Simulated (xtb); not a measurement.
**CH5InO3 (SMILES C[O][In]([OH])[OH]): GFN1-xTB**

What is the vertical electron affinity of CH5InO3 at GFN1-xTB? 

Program for the calculation: xtb 6.7.1 later snapshot.

4 further runs of the same task are left out: 4 set aside as unsound or not needed.

## (1) Starting point

CH5InO3 has 10 atoms, charge 0, and is taken as a singlet. SMILES: `C[O][In]([OH])[OH]`. The shape comes from GFN2-xTB, which is rough for such elements, and wasn't checked as a minimum.

Bond lengths: C1–O2 1.402 Å, O2–In3 2.001 Å, In3–O4 1.936 Å, In3–O5 1.954 Å, C1–H6 1.095 Å, C1–H7 1.097 Å, C1–H8 1.097 Å, O4–H9 0.959 Å, O5–H10 0.955 Å. Some angles: C1–O2–In3 122.0°, O2–In3–O4 124.7°, O2–In3–O5 120.5°, O4–In3–O5 114.8°, O2–C1–H6 105.6°, O2–C1–H7 112.6°, O2–C1–H8 112.6°, In3–O4–H9 106.8°, In3–O5–H10 114.1°, H6–C1–H7 108.3°.

## (2) Energy and gradient at GFN1-xTB

coord

```
$coord
      1.042146163209     -3.287839997930     -0.982941043724  c
      1.094964008392     -1.809242688978      1.214980514567  o
     -0.319212536972      1.696123683158      1.304780300009  in
     -0.370556395778      3.848276074710      4.262541835751  o
     -1.765136481229      3.211551754279     -1.735656753685  o
      1.966335621718     -5.068415541598     -0.477382613603  h
      2.096292087309     -2.429261830468     -2.548163398229  h
     -0.887642155259     -3.712234690999     -1.611161596595  h
     -1.130131811571      5.414386600494      3.758362905701  h
     -1.727039602557      2.136656637331     -3.185360150192  h
$end
```

Run with:

```sh
$ xtb coord --json --gfn 1 --grad -c 0 -u 0 > run.log 2> xtb.err
```

Output:

```text
* xtb version 6.7.1
[...]
          :  # basis functions                  36          :
[...]
          :  # electrons                        30          :
[...]
          :  Hamiltonian                  GFN1-xTB          :
[...]
          :  net charge                          0          :
          :  unpaired electrons                  0          :
[...]
   *** convergence criteria satisfied after 10 iterations ***
[...]
         ::                     SUMMARY                     ::
         :::::::::::::::::::::::::::::::::::::::::::::::::::::
         :: total energy             -20.400754496831 Eh    ::
         :: gradient norm              0.019826526266 Eh/a0 ::
         :: HOMO-LUMO gap              4.418510237826 eV    ::
         ::.................................................::
         :: SCC energy               -20.507571026658 Eh    ::
         :: -> electrostatic           0.141848697752 Eh    ::
         :: repulsion energy           0.109293998934 Eh    ::
         :: dispersion energy         -0.002477469107 Eh    ::
         :: halogen bond corr.         0.000000000000 Eh    ::
         :: add. restraining           0.000000000000 Eh    ::
         :: total charge               0.000000000000 e     ::
         :::::::::::::::::::::::::::::::::::::::::::::::::::::
[...]
        15        2.0000           -0.4336775             -11.8010 (HOMO)
        16                         -0.2713003              -7.3825 (LUMO)
[...]
     #   Z sym  total        # sym  WBO       # sym  WBO       # sym  WBO
 ---------------------------------------------------------------------------
     1   6      3.938 --     8      0.982     7      0.982     2      0.978
                             6      0.977
     2   8      2.089 --     1      0.978     3      0.766     5      0.150
                             4      0.134
     3  49      2.517 --     4      0.877     5      0.832     2      0.766
     4   8      2.035 --     3      0.877     9      0.866     5      0.145
                             2      0.134
     5   8      2.012 --    10      0.877     3      0.832     2      0.150
                             4      0.145
     6   1      1.014 --     1      0.977
     7   1      1.012 --     1      0.982
     8   1      1.012 --     1      0.982
     9   1      0.885 --     4      0.866
[...]
          | TOTAL ENERGY              -20.400754496831 Eh   |
          | GRADIENT NORM               0.019826526266 Eh/α |
          | HOMO-LUMO GAP               4.418510237826 eV   |
           -------------------------------------------------
[...]
```

Standard error:

```text
normal termination of xtb
```

Wall time 0.021 s (1 thread of Arm Neoverse V2, shared host).

## (3) The doublet anion, same level

.CHRG

```
-1
```

.UHF

```
1
```

input.xyz

```xyz
10
CH5InO3
C      0.55148    -1.73985    -0.52015
O      0.57943    -0.95741     0.64294
In    -0.16892     0.89755     0.69046
O     -0.19609     2.03642     2.25564
O     -0.93407     1.69948    -0.91847
H      1.04054    -2.68209    -0.25262
H      1.10931    -1.28551    -1.34843
H     -0.46972    -1.96443    -0.85259
H     -0.59804     2.86517     1.98884
H     -0.91391     1.13067    -1.68562
```

Run with:

```sh
$ xtb input.xyz --grad --dipole --molden --gfn1 -P 1 | tee input.out
```

Output:

```text
* xtb version 6.7.1
[...]
[WARNING] Please study the warnings concerning your input carefully
-1- prog_main_parseArguments: The use of '--gfn1' is discouraged, please use '--gfn 1' next time
########################################################################
[...]
          :  # basis functions                  36          :
[...]
          :  # electrons                        31          :
[...]
          :  Hamiltonian                  GFN1-xTB          :
[...]
          :  net charge                         -1          :
          :  unpaired electrons                  1          :
[...]
   *** convergence criteria satisfied after 9 iterations ***
[...]
         ::                     SUMMARY                     ::
         :::::::::::::::::::::::::::::::::::::::::::::::::::::
         :: total energy             -20.568091216157 Eh    ::
         :: gradient norm              0.143705933061 Eh/a0 ::
         :: HOMO-LUMO gap              2.443517721045 eV    ::
         ::.................................................::
         :: SCC energy               -20.674907745987 Eh    ::
         :: -> electrostatic           0.297556405553 Eh    ::
         :: repulsion energy           0.109293998937 Eh    ::
         :: dispersion energy         -0.002477469107 Eh    ::
         :: halogen bond corr.         0.000000000000 Eh    ::
         :: add. restraining           0.000000000000 Eh    ::
         :: total charge              -1.000000000000 e     ::
         :::::::::::::::::::::::::::::::::::::::::::::::::::::
[...]
        16        1.0000           -0.0651518              -1.7729 (HOMO)
        17                          0.0246458               0.6706 (LUMO)
[...]
     #   Z sym  total        # sym  WBO       # sym  WBO       # sym  WBO
 ---------------------------------------------------------------------------
     1   6      3.970 --     2      1.012     6      0.988     8      0.981
                             7      0.980
     2   8      1.917 --     1      1.012     3      0.623
     3  49      2.269 --     4      0.776     5      0.751     2      0.623
     4   8      1.885 --     9      0.903     3      0.776
     5   8      1.872 --    10      0.912     3      0.751
     6   1      1.029 --     1      0.988
     7   1      1.025 --     1      0.980
     8   1      1.025 --     1      0.981
     9   1      0.997 --     4      0.903
    10   1      1.015 --     5      0.912
 ---------------------------------------------------------------------------
[...]
          | TOTAL ENERGY              -20.568091216157 Eh   |
          | GRADIENT NORM               0.143705933061 Eh/α |
          | HOMO-LUMO GAP               2.443517721045 eV   |
           -------------------------------------------------
[...]
```

Standard error:

```text
normal termination of xtb
```

It took 0.021 s on 1 thread of Arm Neoverse V2, shared host.

## (4) What came out

Level: GFN1-xTB.

```
                                         quantity         value
                    singlet CH5InO3: total energy  -20.40075 Eh
                   singlet CH5InO3: dipole moment        3.93 D
                     singlet CH5InO3: HOMO energy     -11.80 eV
                     singlet CH5InO3: LUMO energy      -7.38 eV
                   singlet CH5InO3: HOMO–LUMO gap       4.42 eV
               singlet CH5InO3: dispersion energy  -6.50 kJ/mol
        singlet CH5InO3: largest force on an atom    0.715 eV/Å
                      doublet anion: total energy  -20.56809 Eh
       doublet anion: HOMO energy (partly filled)      -1.77 eV
                       doublet anion: LUMO energy       0.67 eV
                 doublet anion: dispersion energy  -6.50 kJ/mol
          doublet anion: largest force on an atom    4.629 eV/Å
vertical electron affinity (to the doublet anion)      4.553 eV
```

What this shows: At fixed nuclei the extra electron is bound by 4.55 eV (439 kJ/mol). The largest force (singlet CH5InO3) is 0.71 eV/Å: the shape isn't a stationary point for this species at this level. A minimal valence basis can't be trusted even for the sign of an electron affinity. No empirical shift is applied, and without it xTB methods put this difference several eV too high. Mulliken charges (singlet CH5InO3) run from -0.60 on O5 to +0.76 on In3. Mulliken charges (doublet anion) run from -0.69 on O5 to +0.37 on In3.
